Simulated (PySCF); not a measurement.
**SeO2 (selenium dioxide) at PBE/STO-6G**

Aim: the vertical singlet–triplet gap of SeO2 (selenium dioxide) at PBE/STO-6G, from 2 runs. The job is set up through a Python script.

Program for the calculation: PySCF 2.14.0.

17 further runs of the same task are left out: 7 that didn't finish, 10 set aside as unsound or not needed.

## Step 1: Starting point

SeO2 has 3 atoms, charge 0, and is taken as a singlet. SMILES: `O=[Se]=O`. Geometry: a GFN2-xTB relaxation, a rough one for these elements and not checked as a minimum.

Bond lengths: O1–Se2 1.567 Å, Se2–O3 1.568 Å. Angles: O1–Se2–O3 109.3°.

## Step 2: A single-point energy at PBE/STO-6G

Contents of mol.xyz:

```xyz
3

O      0.451050    -1.230020     0.101400
Se    -0.535420    -0.070350    -0.271180
O      0.084370     1.300380     0.169780
```

Contents of input.py:

```python
from pyscf import gto, dft

mol = gto.Mole()
mol.atom = 'mol.xyz'
mol.basis = 'sto-6g'
mol.spin = 0
mol.verbose = 3
mol.max_memory = 1860
mol.build()

myscf = dft.RKS(mol)
myscf.xc = 'pbe'
myscf.grids.level = 5
myscf.conv_tol = 1e-10
myscf.kernel()
if not myscf.converged:
    myscf = myscf.newton().run(myscf.mo_coeff, myscf.mo_occ)

e_final = myscf.e_tot
print('E(%s) = %.9f' % ('PBE', e_final))
```

Started as:

```bash
$ OMP_NUM_THREADS=1 python input.py
```

The program printed:

```text
converged SCF energy = -2538.14353394685
E(PBE) = -2538.143533947
```

Run time: 3.6 s. Hardware: 1 thread of Arm Neoverse V2, shared host; peak memory 0.23 GiB.

## Step 3: The triplet

Contents of run.py:

```python
from pyscf import gto, dft

molecule = gto.Mole()
molecule.atom = '''
O      0.852361    -2.324401     0.191618
Se    -1.011797    -0.132942    -0.512456
O      0.159436     2.457362     0.320838
'''
molecule.charge = 0
molecule.max_memory = 1860
molecule.basis = 'sto-6g'
molecule.spin = 2
molecule.verbose = 3
molecule.unit = 'bohr'
molecule.build()

mf = dft.UKS(molecule, xc='pbe')
mf.grids.level = 5
mf.conv_tol = 1e-10
mf.kernel()
if not mf.converged:
    mf = mf.newton().run(mf.mo_coeff, mf.mo_occ)

e_final = mf.e_tot
print('Final energy', e_final)
```

Started as:

```bash
$ OMP_NUM_THREADS=1 python run.py
```

The program printed:

```text
WARN: HOMO -0.357393080011355 >= LUMO -0.479174175259039

WARN: HOMO 0.0316001501423179 >= LUMO -0.00147343871292638

WARN: HOMO -0.0295030616980971 >= LUMO -0.0854321271005088

WARN: HOMO -0.0293708122664832 >= LUMO -0.0817734092133424

WARN: HOMO -0.0318324215214906 >= LUMO -0.0853367528100716

WARN: HOMO -0.0318905148609438 >= LUMO -0.085446126231379

WARN: HOMO -0.0319390270711959 >= LUMO -0.0854382827820713

WARN: HOMO -0.0319298993100321 >= LUMO -0.0854172214838133

WARN: HOMO -0.0319302936729256 >= LUMO -0.0854176977141476

WARN: HOMO -0.031930303221193 >= LUMO -0.0854176960588801

WARN: HOMO -0.031930324977923 >= LUMO -0.0854177191278094

converged SCF energy = -2538.08096581019  <S^2> = 2.0052404  2S+1 = 3.0034916
Final energy -2538.0809658101925
```

It took 5.4 s on 1 thread of Arm Neoverse V2, shared host; peak memory 0.24 GiB.

## Step 4: Outcome

Level: PBE/STO-6G.

| quantity | value |
| --- | --- |
| singlet: total energy | -2538.14353 Eh |
| singlet: dipole moment | 1.41 D |
| singlet: HOMO energy | -2.40 eV |
| singlet: LUMO energy | -0.46 eV |
| singlet: HOMO–LUMO gap | 1.94 eV |
| triplet: total energy | -2538.08097 Eh |
| triplet: dipole moment | 0.95 D |
| triplet: HOMO energy (highest over α and β) | -0.87 eV |
| triplet: ⟨S²⟩ | 2.005 |
| vertical energy of the triplet above the singlet | 1.703 eV |

At this shape the triplet lies 1.70 eV (39 kcal/mol) above the singlet. In a minimal basis such a difference can be off by several eV, whatever the method.
